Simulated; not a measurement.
# Co2Pb: one candidate structure, part 2 of 4

Where does Co2Pb go from the start given, cubic Laves (C15) type (Fd-3m, No. 227)?

DFT r2SCAN, scalar-relativistic, plane waves, PAW. The steps go on from the part before.

## 3. Rough relaxation on the coarse mesh

Input file input.yaml:

```yaml
crystal:
  lattice:
    - [0.0, 3.7169750202, 3.7169750202]
    - [3.7169750202, 0.0, 3.7169750202]
    - [3.7169750202, 3.7169750202, 0.0]
  atoms:
    - { symbol: Co, position: [0.625, 0.625, 0.625], spin: 2.16 }
    - { symbol: Co, position: [0.125, 0.625, 0.625], spin: 2.16 }
    - { symbol: Co, position: [0.625, 0.625, 0.125], spin: 2.16 }
    - { symbol: Co, position: [0.625, 0.125, 0.625], spin: 2.16 }
    - { symbol: Pb, position: [0.0, 0.0, 0.0] }
    - { symbol: Pb, position: [0.25, 0.25, 0.25] }
basis:
  ecutwfc: 500
kpoints:
  mp_grid: { grid: [4, 4, 4] }
hamiltonian:
  xc: r2scan
scf:
  occupations: { method: gaussian, width: 0.1 }
  lower_state_search: "off"
output:
  forces: true
  stress: true
  eigenvalues: true
  populations: true
magnetization:
  spin_polarized: true
relax:
  adjacent_minimum: "off"
  f_tol: 0.04
  max_steps: 70
  cell: { stress_tol: 0.4 }
```

The run is started by

```bash
dft run input.yaml --threads 1 --pin off --max-ram 2560MiB --backend cpu --events-out ev --progress --plain --runs-dir out
```

What it wrote:

```text
Warning: RAYON_NUM_THREADS=1 ignored (pool sized by the plan → 1); use --threads N
Engine: dft, x86_64-unknown-linux-gnu
Pseudopotentials: kind: paw
Pseudopotential: Co, paw, valence charge 17, recommended cutoff 500 eV (meta_gga), Co.paw
Pseudopotential: Pb, paw, valence charge 14, recommended cutoff 500 eV (meta_gga), Pb.paw
Functional definition: r2SCAN
  parameter k0 = 0.174
  parameter k1 = 0.065
  parameter a1 = 4.9479
  exchange = r2scan_x(k0 = k0, k1 = k1, a1 = a1)
  correlation = r2scan_c
Crystal: 6 atoms, lattice volume = 102.707 Å³
Basis set: ecut = 500 eV, 2637 PW (Γ), exchange–correlation on 160×160×160 points (64 copies of the dense FFT grid, shifted against one another)
Bands: 63, of which v1, the nominal top of the filled ones, is band 48 counted from 1 (47 counted from 0)
Symmetry: 48 space group operations
Space group: Fd-3m (ITA 227), of the structure as read, at distance tolerance 4.7e-5 Å
Magnetic group: BNS 227.128 (UNI 1630), of the structure as read, at distance tolerance 4.7e-5 Å
k-points: 8 of 64
Non-local potential: Co, projectors of the file, l = 0: 3, l = 1: 2, l = 2: 3, l = 3: 1
Non-local potential: Pb, projectors of the file, l = 0: 2, l = 1: 2, l = 2: 2, l = 3: 2
PAW form: soft (Blöchl's): semilocal exchange-correlation on the pseudo side does not see the compensation charge
PAW frozen core: Co, regenerated for the run's functional (the file was generated under x = pbe(κ = 0.804, μ = 0.2195149727645171), c = pbe(β = 0.06672455060314922))
PAW frozen core: Pb, regenerated for the run's functional (the file was generated under x = pbe(κ = 0.804, μ = 0.2195149727645171), c = pbe(β = 0.06672455060314922))
PAW one-centre angular grid: Co, 590 points (default); XC on 160 Gauss nodes
PAW one-centre angular grid: Pb, 590 points (default); XC on 160 Gauss nodes
Initial density: superposition of atomic densities (chi_scale 0.1, normalization cell)
Starting moments: Σ|m| = 8.64 μB on 4 of 6 sites
Initial wavefunctions: pseudopotential atomic-orbital guess
Functional: x = r2scan, c = r2scan; τ floored in thin density (d = 2e-4 eV/Å³)
SCF iter   1: F=-44350.267207 eV  HF=-44366.072516 eV  |F-HF|=1.58e1  |Δ(HF+E_count)|=         —  Δρ=8.62e-2 (↑4.20e-2 ↓8.62e-2)  dr2=1.85e1  dr2_τ=2.82e-1  dr2_m=7.40e-1  M=6.343 μB ∫|m|=6.522 μB  β_m=0.30  ethr=3.10e-3  ⟨swp⟩=7.5  Hψ=4044  notcnv=0  defer=6
preconditioner: auto → Kerker (q_TF=auto, 2.698 Å⁻¹)  [metal: Δε(μ)=0.002 eV  Ē_g=11.801 eV  σ=0.100 eV  W_gap=0.01  n_scr=26 (ndim 8)  ℏωp=29.3 eV  f_vac=0.000  D(μ)=15.94/eV (n_scr^D=258)]
spin=Collinear: Kerker preconditioning applied to the charge; magnetization (m = ρ↑ − ρ↓) channel mixes plain (no charge-response kernel on spin).
SCF iter   2: F=-44363.021740 eV  HF=-44364.509510 eV  |F-HF|=1.49e0  |Δ(HF+E_count)|=    1.56e0  Δρ=2.51e-2 (↑1.54e-2 ↓2.51e-2)  dr2=2.44e0  dr2_τ=3.84e-2  dr2_m=1.35e-1  M=6.781 μB ∫|m|=7.423 μB  β_m=0.30  ethr=3.10e-3  ⟨swp⟩=3.0  Hψ=1795  notcnv=0  defer=94  κ⁻¹=1.0e0(r=1)
SCF iter   3: F=-44363.340026 eV  HF=-44364.469301 eV  |F-HF|=1.13e0  |Δ(HF+E_count)|=   4.02e-2  Δρ=1.93e-2 (↑1.17e-2 ↓1.93e-2)  dr2=1.81e0  dr2_τ=1.31e-2  dr2_m=8.82e-2  M=6.719 μB ∫|m|=7.537 μB  β_m=0.30  ethr=2.54e-3  ⟨swp⟩=2.0  Hψ=1344  notcnv=0  defer=97  κ⁻¹=8.3e-3(r=2)
SCF iter   4: F=-44364.239917 eV  HF=-44364.283834 eV  |F-HF|=4.39e-2  |Δ(HF+E_count)|=   1.85e-1  Δρ=3.01e-2 (↑1.14e-2 ↓3.01e-2)  dr2=5.58e-1  dr2_τ=1.23e-2  dr2_m=3.16e-1  M=7.234 μB ∫|m|=8.178 μB  β_m=1.00  ethr=1.89e-3  ⟨swp⟩=3.0  Hψ=1545  notcnv=0  defer=97  κ⁻¹=1.5e-4(r=3)
SCF iter   5: F=-44364.509855 eV  HF=-44364.418700 eV  |F-HF|=9.12e-2  |Δ(HF+E_count)|=   1.35e-1  Δρ=1.19e-2 (↑7.32e-3 ↓1.19e-2)  dr2=2.55e-1  dr2_τ=4.31e-3  dr2_m=1.26e-2  M=7.063 μB ∫|m|=8.424 μB  β_m=1.00  ethr=5.82e-4  ⟨swp⟩=2.3  Hψ=1385  notcnv=0  defer=93  κ⁻¹=6.1e-5(r=4)
SCF iter   6: F=-44364.628042 eV  HF=-44364.507954 eV  |F-HF|=1.20e-1  |Δ(HF+E_count)|=   8.93e-2  Δρ=5.83e-3 (↑2.43e-3 ↓5.83e-3)  dr2=1.32e-2  dr2_τ=3.98e-4  dr2_m=7.29e-3  M=6.913 μB ∫|m|=8.425 μB  β_m=1.20  ethr=2.65e-4  ⟨swp⟩=2.2  Hψ=1503  notcnv=0  defer=93
Mixer restart at iter 6: flushing history
spin-set hold released at iteration 6 (site moments contracting): the magnetisation degrees of freedom join the quasi-Newton model from the next iteration; the mixer history was flushed
SCF iter   7: F=-44364.656591 eV  HF=-44364.575765 eV  |F-HF|=8.08e-2  |Δ(HF+E_count)|=   6.78e-2  Δρ=4.20e-3 (↑2.44e-3 ↓4.20e-3)  dr2=1.53e-2  dr2_τ=3.15e-4  dr2_m=3.69e-3  M=6.960 μB ∫|m|=8.511 μB  β_m=1.20  ethr=1.38e-5  ⟨swp⟩=2.0  Hψ=1914  notcnv=0  defer=93  κ⁻¹=1.0e0(r=1)
SCF iter   8: F=-44364.666394 eV  HF=-44364.595858 eV  |F-HF|=7.05e-2  |Δ(HF+E_count)|=   2.01e-2  Δρ=3.32e-3 (↑2.13e-3 ↓3.32e-3)  dr2=1.08e-2  dr2_τ=1.95e-4  dr2_m=1.20e-3  M=6.972 μB ∫|m|=8.524 μB  β_m=1.20  ethr=1.38e-5  ⟨swp⟩=1.1  Hψ=996  notcnv=0  defer=93  κ⁻¹=1.3e-2(r=2)
SCF iter   9: F=-44364.697775 eV  HF=-44364.667148 eV  |F-HF|=3.06e-2  |Δ(HF+E_count)|=   7.13e-2  Δρ=2.60e-3 (↑1.75e-3 ↓2.60e-3)  dr2=3.97e-3  dr2_τ=8.76e-5  dr2_m=4.21e-4  M=7.033 μB ∫|m|=8.563 μB  β_m=1.20  ethr=1.12e-5  ⟨swp⟩=2.0  Hψ=1819  notcnv=0  defer=93  κ⁻¹=6.7e-3(r=3)
SCF iter  10: F=-44364.721215 eV  HF=-44364.704545 eV  |F-HF|=1.67e-2  |Δ(HF+E_count)|=   3.74e-2  Δρ=2.69e-3 (↑1.66e-3 ↓2.69e-3)  dr2=3.15e-3  dr2_τ=8.23e-5  dr2_m=3.18e-4  M=7.099 μB ∫|m|=8.586 μB  β_m=1.20  ethr=4.13e-6  ⟨swp⟩=2.0  Hψ=1886  notcnv=0  defer=93  κ⁻¹=1.6e-3(r=4)
SCF iter  11: F=-44364.721160 eV  HF=-44364.704489 eV  |F-HF|=1.67e-2  |Δ(HF+E_count)|=   5.58e-5  Δρ=2.69e-3 (↑1.65e-3 ↓2.69e-3)  dr2=3.15e-3  dr2_τ=8.13e-5  dr2_m=3.19e-4  M=7.099 μB ∫|m|=8.586 μB  β_m=1.20  ethr=3.28e-6  ⟨swp⟩=1.0  Hψ=975  notcnv=0  defer=93  κ⁻¹=6.1e-7(r=5)
SCF iter  12: F=-44364.721654 eV  HF=-44364.705177 eV  |F-HF|=1.65e-2  |Δ(HF+E_count)|=   6.87e-4  Δρ=2.69e-3 (↑1.70e-3 ↓2.69e-3)  dr2=3.21e-3  dr2_τ=7.59e-5  dr2_m=3.14e-4  M=7.102 μB ∫|m|=8.588 μB  β_m=1.20  ethr=3.28e-6  ⟨swp⟩=1.0  Hψ=975  notcnv=0  defer=93  κ⁻¹=1.1e-6(r=6)
SCF iter  13: F=-44364.723742 eV  HF=-44364.707615 eV  |F-HF|=1.61e-2  |Δ(HF+E_count)|=   2.44e-3  Δρ=2.65e-3 (↑1.64e-3 ↓2.65e-3)  dr2=3.04e-3  dr2_τ=7.30e-5  dr2_m=3.28e-4  M=7.106 μB ∫|m|=8.588 μB  β_m=1.20  ethr=3.28e-6  ⟨swp⟩=1.0  Hψ=975  notcnv=0  defer=93  κ⁻¹=8.5e-7(r=7)
SCF iter  14: F=-44364.762306 eV  HF=-44364.751747 eV  |F-HF|=1.06e-2  |Δ(HF+E_count)|=   4.41e-2  Δρ=2.45e-3 (↑1.25e-3 ↓2.45e-3)  dr2=1.98e-3  dr2_τ=7.05e-5  dr2_m=5.69e-4  M=7.176 μB ∫|m|=8.578 μB  β_m=1.20  ethr=3.17e-6  ⟨swp⟩=2.2  Hψ=1831  notcnv=0  defer=93  κ⁻¹=8.5e-7(r=8)
SCF iter  15: F=-44364.773286 eV  HF=-44364.765110 eV  |F-HF|=8.18e-3  |Δ(HF+E_count)|=   1.34e-2  Δρ=2.28e-3 (↑1.23e-3 ↓2.28e-3)  dr2=1.81e-3  dr2_τ=6.57e-5  dr2_m=4.04e-4  M=7.194 μB ∫|m|=8.580 μB  β_m=1.20  ethr=2.07e-6  ⟨swp⟩=2.0  Hψ=1667  notcnv=0  defer=93  κ⁻¹=5.5e-6(r=8)
SCF iter  16: F=-44364.786118 eV  HF=-44364.782226 eV  |F-HF|=3.89e-3  |Δ(HF+E_count)|=   1.71e-2  Δρ=1.55e-3 (↑1.15e-3 ↓1.55e-3)  dr2=1.12e-3  dr2_τ=5.64e-5  dr2_m=1.12e-4  M=7.245 μB ∫|m|=8.576 μB  β_m=1.20  ethr=1.89e-6  ⟨swp⟩=2.0  Hψ=1788  notcnv=0  defer=93  κ⁻¹=5.9e-6(r=8)
SCF iter  17: F=-44364.789720 eV  HF=-44364.789265 eV  |F-HF|=4.55e-4  |Δ(HF+E_count)|=   7.04e-3  Δρ=1.58e-3 (↑7.75e-4 ↓1.58e-3)  dr2=7.78e-4  dr2_τ=4.78e-5  dr2_m=6.29e-4  M=7.316 μB ∫|m|=8.575 μB  β_m=1.20  ethr=1.17e-6  ⟨swp⟩=2.5  Hψ=1833  notcnv=0  defer=93  κ⁻¹=1.8e-5(r=8)
SCF iter  18: F=-44364.789517 eV  HF=-44364.789014 eV  |F-HF|=5.03e-4  |Δ(HF+E_count)|=   2.52e-4  Δρ=7.12e-4 (↑4.42e-4 ↓7.12e-4)  dr2=2.48e-4  dr2_τ=1.54e-5  dr2_m=1.08e-4  M=7.268 μB ∫|m|=8.559 μB  β_m=1.20  ethr=8.11e-7  ⟨swp⟩=2.0  Hψ=1774  notcnv=0  defer=93  κ⁻¹=1.0e-5(r=8)
SCF iter  19: F=-44364.790147 eV  HF=-44364.790125 eV  |F-HF|=2.26e-5  |Δ(HF+E_count)|=   1.11e-3  Δρ=3.00e-4 (↑1.70e-4 ↓3.00e-4)  dr2=6.90e-5  dr2_τ=2.64e-6  dr2_m=1.41e-5  M=7.288 μB ∫|m|=8.559 μB  β_m=1.20  ethr=2.59e-7  ⟨swp⟩=2.0  Hψ=1724  notcnv=0  defer=93  κ⁻¹=3.2e-4(r=8)
SCF iter  20: F=-44364.790098 eV  HF=-44364.790063 eV  |F-HF|=3.57e-5  |Δ(HF+E_count)|=   6.21e-5  Δρ=3.02e-4 (↑9.57e-5 ↓3.02e-4)  dr2=4.50e-5  dr2_τ=7.96e-7  dr2_m=2.39e-5  M=7.281 μB ∫|m|=8.558 μB  β_m=1.20  ethr=7.19e-8  ⟨swp⟩=2.0  Hψ=1730  notcnv=0  defer=93  κ⁻¹=2.9e-4(r=8)
SCF iter  21: F=-44364.790175 eV  HF=-44364.790169 eV  |F-HF|=6.35e-6  |Δ(HF+E_count)|=   1.06e-4  Δρ=8.68e-5 (↑4.82e-5 ↓8.68e-5)  dr2=8.94e-6  dr2_τ=1.17e-7  dr2_m=1.11e-6  M=7.288 μB ∫|m|=8.559 μB  β_m=1.20  ethr=4.69e-8  ⟨swp⟩=2.0  Hψ=1451  notcnv=0  defer=93  κ⁻¹=2.8e-4(r=8)
SCF iter  22: F=-44364.790175 eV  HF=-44364.790162 eV  |F-HF|=1.27e-5  |Δ(HF+E_count)|=   6.10e-6  Δρ=8.07e-5 (↑5.95e-5 ↓8.07e-5)  dr2=4.01e-6  dr2_τ=1.25e-7  dr2_m=1.67e-6  M=7.288 μB ∫|m|=8.559 μB  β_m=1.20  ethr=9.32e-9  ⟨swp⟩=1.9  Hψ=1032  notcnv=0  defer=93  κ⁻¹=2.3e-4(r=8)
SCF iter  23: F=-44364.790186 eV  HF=-44364.790181 eV  |F-HF|=4.92e-6  |Δ(HF+E_count)|=   1.86e-5  Δρ=1.61e-4 (↑2.89e-5 ↓1.61e-4)  dr2=8.15e-6  dr2_τ=1.68e-7  dr2_m=5.25e-6  M=7.293 μB ∫|m|=8.561 μB  β_m=1.20  ethr=4.18e-9  ⟨swp⟩=2.6  Hψ=1758  notcnv=0  defer=93  κ⁻¹=2.2e-5(r=8)
SCF iter  24: F=-44364.790193 eV  HF=-44364.790189 eV  |F-HF|=3.37e-6  |Δ(HF+E_count)|=   8.17e-6  Δρ=5.99e-5 (↑2.79e-5 ↓5.99e-5)  dr2=1.54e-6  dr2_τ=3.35e-8  dr2_m=4.32e-7  M=7.291 μB ∫|m|=8.560 μB  β_m=1.20  ethr=4.18e-9  ⟨swp⟩=2.0  Hψ=1691  notcnv=0  defer=93  κ⁻¹=2.1e-5(r=8)
SCF iter  25: F=-44364.790197 eV  HF=-44364.790192 eV  |F-HF|=4.91e-6  |Δ(HF+E_count)|=   3.16e-6  Δρ=3.79e-5 (↑1.52e-5 ↓3.79e-5)  dr2=8.73e-7  dr2_τ=1.19e-8  dr2_m=2.84e-7  M=7.290 μB ∫|m|=8.559 μB  β_m=1.20  ethr=1.60e-9  ⟨swp⟩=2.2  Hψ=1703  notcnv=0  defer=93  κ⁻¹=4.7e-6(r=8)
SCF iter  26: F=-44364.790199 eV  HF=-44364.790195 eV  |F-HF|=3.65e-6  |Δ(HF+E_count)|=   2.88e-6  Δρ=3.13e-5 (↑1.32e-5 ↓3.13e-5)  dr2=6.72e-7  dr2_τ=9.32e-9  dr2_m=2.23e-7  M=7.288 μB ∫|m|=8.559 μB  β_m=1.20  ethr=9.09e-10  ⟨swp⟩=2.0  Hψ=1423  notcnv=0  defer=93  κ⁻¹=1.8e-5(r=8)
SCF iter  27: F=-44364.790201 eV  HF=-44364.790200 eV  |F-HF|=1.33e-6  |Δ(HF+E_count)|=   4.41e-6  Δρ=1.88e-5 (↑1.33e-5 ↓1.88e-5)  dr2=3.57e-7  dr2_τ=8.32e-9  dr2_m=8.16e-8  M=7.286 μB ∫|m|=8.557 μB  β_m=1.20  ethr=7.00e-10  ⟨swp⟩=2.1  Hψ=1693  notcnv=0  defer=93  κ⁻¹=7.8e-6(r=8)
SCF iter  28: F=-44364.790202 eV  HF=-44364.790201 eV  |F-HF|=5.34e-7  |Δ(HF+E_count)|=   1.79e-6  Δρ=1.25e-5 (↑1.25e-5 ↓1.24e-5)  dr2=1.81e-7  dr2_τ=6.52e-9  dr2_m=5.99e-9  M=7.285 μB ∫|m|=8.557 μB  β_m=1.20  ethr=3.71e-10  ⟨swp⟩=2.2  Hψ=1671  notcnv=0  defer=93  κ⁻¹=2.0e-5(r=8)
SCF iter  29: F=-44364.790203 eV  HF=-44364.790203 eV  |F-HF|=3.70e-8  |Δ(HF+E_count)|=   1.11e-6  Δρ=6.28e-6 (↑5.40e-6 ↓6.28e-6)  dr2=6.45e-8  dr2_τ=1.15e-9  dr2_m=7.68e-10  M=7.283 μB ∫|m|=8.555 μB  β_m=1.20  ethr=1.04e-10  ⟨swp⟩=13.1  Hψ=5634  notcnv=0  κ⁻¹=4.2e-5(r=8)
SCF iter  30: F=-44364.790203 eV  HF=-44364.790203 eV  |F-HF|=1.92e-8  |Δ(HF+E_count)|=   6.44e-8  Δρ=2.68e-6 (↑2.52e-6 ↓2.68e-6)  dr2=9.81e-9  dr2_τ=3.06e-10  dr2_m=3.51e-10  M=7.283 μB ∫|m|=8.555 μB  ethr=6.72e-11  ⟨swp⟩=4.0  Hψ=2742  notcnv=0
SCF 1 converged in 30 iterations: F = -44364.790203 eV  dr2 = 9.81e-9
relax step   1: F+E_penalty+E_count = -44364.79020262 eV  Δ(F+E_penalty+E_count) = +0.000e0 eV  max|allowed force component| = 7.401e-17 eV/Å  Δτ_max = 0.0000 Å  P = -6.950 GPa  Ω = 102.707 Å³  (30 SCF iters, dr2 threshold 1.00e-7 eV, accepted)
[... 25 lines left out ...]
relax step   2: F+E_penalty+E_count = -44365.03448981 eV  Δ(F+E_penalty+E_count) = -2.443e-1 eV  max|allowed force component| = 1.604e-16 eV/Å  Δτ_max = 0.0000 Å  P = -0.485 GPa  Ω = 93.999 Å³  energy of the carried Pulay correction = +5.862e-3 eV  (16 SCF iters, dr2 threshold 6.00e-7 eV, accepted)
[... 14 lines left out ...]
relax step   3: F+E_penalty+E_count = -44365.03540105 eV  Δ(F+E_penalty+E_count) = -9.112e-4 eV  max|allowed force component| = 1.742e-16 eV/Å  Δτ_max = 0.0000 Å  P = +0.224 GPa  Ω = 93.404 Å³  energy of the carried Pulay correction = +6.281e-3 eV  (9 SCF iters, dr2 threshold 5.89e-7 eV, accepted)
[... 14 lines left out ...]
relax step   4: F+E_penalty+E_count = -44365.03103786 eV  Δ(F+E_penalty+E_count) = +4.363e-3 eV  max|allowed force component| = 1.311e-16 eV/Å  Δτ_max = 0.0000 Å  P = +0.146 GPa  Ω = 93.404 Å³  stress off target by 1.46e-1 GPa  SCF on the basis re-selected at this cell (its energy is not comparable with the rows above)  (9 SCF iters)
basis re-selected at this cell: Δ(F+E_penalty+E_count) = +4.363e-3 eV, ΔP = -0.077 GPa vs the last step (what re-selecting the basis moved, of the pressure what is left beyond the Pulay correction that the steps carried, after the strain that the cell walked since its last selection, with what the two solves' SCF thresholds leave and, on support functions, any second-order correction that the steps lacked; it is no measure of the basis error at this ecutwfc). This SCF's stress stands 1.46e-1 GPa from its target on what of the cell is left free (relax.cell.stress_tol is 4.00e-1 GPa) and its largest allowed force component is 1.31e-16 eV/Å (relax.f_tol is 4.00e-2 eV/Å): within both
SCF converged after 9 iterations
Stability not checked: this state was not tested for a lower state beside it, because the mixer in use, unlike msr1, does not test its closes by its own steps (another_mixer; see scf.mixing.algorithm and scf.lower_state_search)
Magnetization: 6.8746 μB (51.4373 up, 44.5627 down)
Absolute magnetization: 8.0359 μB (∫|ρ↑−ρ↓|, with the PAW one-centre terms)
Spin contamination: 0.3504 ħ² per cell (⟨S²⟩ above its minimum at these occupations)
Per-site moments (μB) at R_I (Å): [(1.8490560505762288, 1.050400184710255), (1.8490560505762268, 1.0504001847102549), (1.8490560505762275, 1.0504001847102549), (1.8490560505762283, 1.0504001847102549), (-0.05028273967924483, 1.231703395121605), (-0.05028273967924456, 1.2317033951216054)]
Free energy (F): -44365.031038 eV
Harris-Foulkes:  -44365.031038 eV  (|F-HF|=1.31e-9)
Internal energy: -44364.988272 eV  (E = F + TS)
E sigma→0 (E₀):  -44365.009655 eV
Entropy (-TS):   -0.042765 eV (-7.128 meV/atom)
Fermi energy:    16.414392 eV
--- Per-component energies (eV) ---
  E_band       = -1178.133573
  E_kinetic    = 2391.586714
  E_local      = -15113.266239  (includes V_loc(G=0)·N_el)
  E_nonlocal   = 2550.822337
  E_hartree    = 6433.292503
  E_xc         = -1039.820197
  E_vxc        = -1199.918464  (∫ρ·V_xc dr)
  E_paw        = -26985.524466  (= ΣΔE_a)
  E_vpaw       = -2753.239467  (= ΣTr[D̂ρ^β])
  E_aug_tail   = 0.000165  (compensation charges beyond the density's cutoff)
  E_vtau       = 79.292645  (kinetic-family band-sum trace: ∫τ·v_τ [+ j·A + Jᵃ·Aᵃ] dr)
  E_ewald      = -12602.829271
  E_core_change = 0.750180  (= ΣΔE_core)
  E_smearing   = -0.042765  (= −TS)
  E_closure    = 0.000000  (closes the sum)
  Σ components = -44365.031038   (vs F -44365.031038, Δ=0.00e0)
--- Forces (eV/Å), atoms counted from 1 ---
  atom   1  Co    -0.00000000    -0.00000000     0.00000000
  atom   2  Co    -0.00000000     0.00000000     0.00000000
  atom   3  Co    -0.00000000     0.00000000     0.00000000
  atom   4  Co    -0.00000000    -0.00000000    -0.00000000
  atom   5  Pb    -0.00000000     0.00000000     0.00000000
  atom   6  Pb    -0.00000000    -0.00000000    -0.00000000
  max |Σ_I F_I| component: 1.48e-16 eV/Å
--- Stress (GPa, compression-positive) ---
        0.146484      -0.000000       0.000000
        0.000000       0.146484      -0.000000
       -0.000000      -0.000000       0.146484
  P = ⅓ Tr σ = 0.1465 GPa (1.465 kbar)
--- Band table (eV; the first three rows and the last of 16) ---
  k-point 0 ↑: bands = ["-83.8019", "-83.7762", "-83.7762", "-83.7762", "-45.9078", "-45.7435", "-45.7435", "-45.7435", "-45.5635", "-45.5635", "-45.5402", "-45.5402", "-45.5402", "-45.4921", "-45.4921", "-45.4921", "-1.6653", "-1.6653", "-1.6653", "-1.6380", "-1.6380", "-1.2919", "-1.2919", "-1.2919", "-1.2713", "-1.2713", "3.5205", "10.5843", "10.6870", "11.2431", "11.2431", "11.2431", "12.1010", "12.1010", "12.1010", "12.7560", "12.7560", "13.6659", "13.6659", "13.6659", "13.7500", "13.7500", "13.9794", "13.9794", "13.9794", "15.1234", "15.1234", "15.1234", "15.1969", "15.1969", "15.1969", "16.2135", "17.2949", "17.5438", "17.5438", "17.5438", "19.8897", "19.8897", "21.7649", "21.7649", "21.7649", "28.9569", "28.9569"]
[... 3 lines left out ...]
--- Relaxed structure (3 steps of the walk, 3 accepted, 1 SCFs on fresh bases) ---
  F+E_penalty+E_count = -44365.03103786 eV   max|allowed force component| = 1.311e-16 eV/Å   (the final SCF, on the basis selected at the relaxed cell)
  cell:  # Å, volume = 93.4044 Å³
    - [7.388289447698605e-34, 3.601188332451993, 3.601188332451993]
    - [3.601188332451993, 9.776745088118416e-34, 3.601188332451993]
    - [3.601188332451993, 3.601188332451993, -1.6878419858966644e-34]
  atoms:
    - { symbol: Co, position: [0.6250000000000001, 0.6250000000000001, 0.6250000000000001] }
    - { symbol: Co, position: [0.125, 0.6250000000000001, 0.6250000000000002] }
    - { symbol: Co, position: [0.6250000000000001, 0.6250000000000001, 0.125] }
    - { symbol: Co, position: [0.6250000000000001, 0.125, 0.6250000000000002] }
    - { symbol: Pb, position: [-3.763788626289682e-33, 1.4208492095516427e-34, 4.112456656439867e-33] }
    - { symbol: Pb, position: [0.25, 0.25, 0.25] }
--- Löwdin populations: 6 sites ---
  site symbol       q [e]    m [muB]
     0     Co     16.5810     1.8379
     1     Co     16.5810     1.8379
     2     Co     16.5810     1.8379
     3     Co     16.5810     1.8379
     4     Pb     14.3855    -0.1404
     5     Pb     14.3855    -0.1404
  spilling = 0.009427 (of n_electrons = 96.000000)
```

Run time: 54 s. Hardware: 1 thread of Intel Xeon 6975P-C (Granite Rapids), shared host; peak memory 0.79 GiB.

Relaxation path:

| step | E - E(step 1) (eV/cell) | largest force component (eV/Å) | pressure (GPa) | volume (Å³) |
| --- | --- | --- | --- | --- |
| 1 | 0.0000 | 0.0000 | -6.95 | 102.71 |
| 2 | -0.2443 | 0.0000 | -0.49 | 94.00 |
| 3 | -0.2452 | 0.0000 | 0.22 | 93.40 |
| 4 | -0.2408 | 0.0000 | 0.15 | 93.40 |

Step 1 is the start. Step 4 repeats the geometry before it on a plane-wave basis chosen anew for that cell, so its energy need not be comparable with the rows above.

Lengths and angles in the start's conventional setting:

|  | before | after | change |
| --- | --- | --- | --- |
| a (Å) | 7.434 | 7.202 | -3.1 % |
| b (Å) | 7.434 | 7.202 | -3.1 % |
| c (Å) | 7.434 | 7.202 | -3.1 % |
| volume (Å³/atom) | 17.12 | 15.57 | -9.1 % |
| shortest distance (Å) | 2.628 | 2.546 | -3.1 % |
| space group (0.01 Å) | Fd-3m | Fd-3m | same |

The run keeps the 48 symmetry operations of the start, so it could not have lowered the symmetry.

By site:

| atom | moment in the atom's sphere (μB) | Löwdin electrons |
| --- | --- | --- |
| Co1 | 1.85 | 16.58 |
| Co2 | 1.85 | 16.58 |
| Co3 | 1.85 | 16.58 |
| Co4 | 1.85 | 16.58 |
| Pb5 | -0.05 | 14.39 |
| Pb6 | -0.05 | 14.39 |

The Löwdin counts miss 0.91 of the 96 electrons, which the atomic orbitals do not span, so they are no charges.

(Part 2 of 4 ends here.)
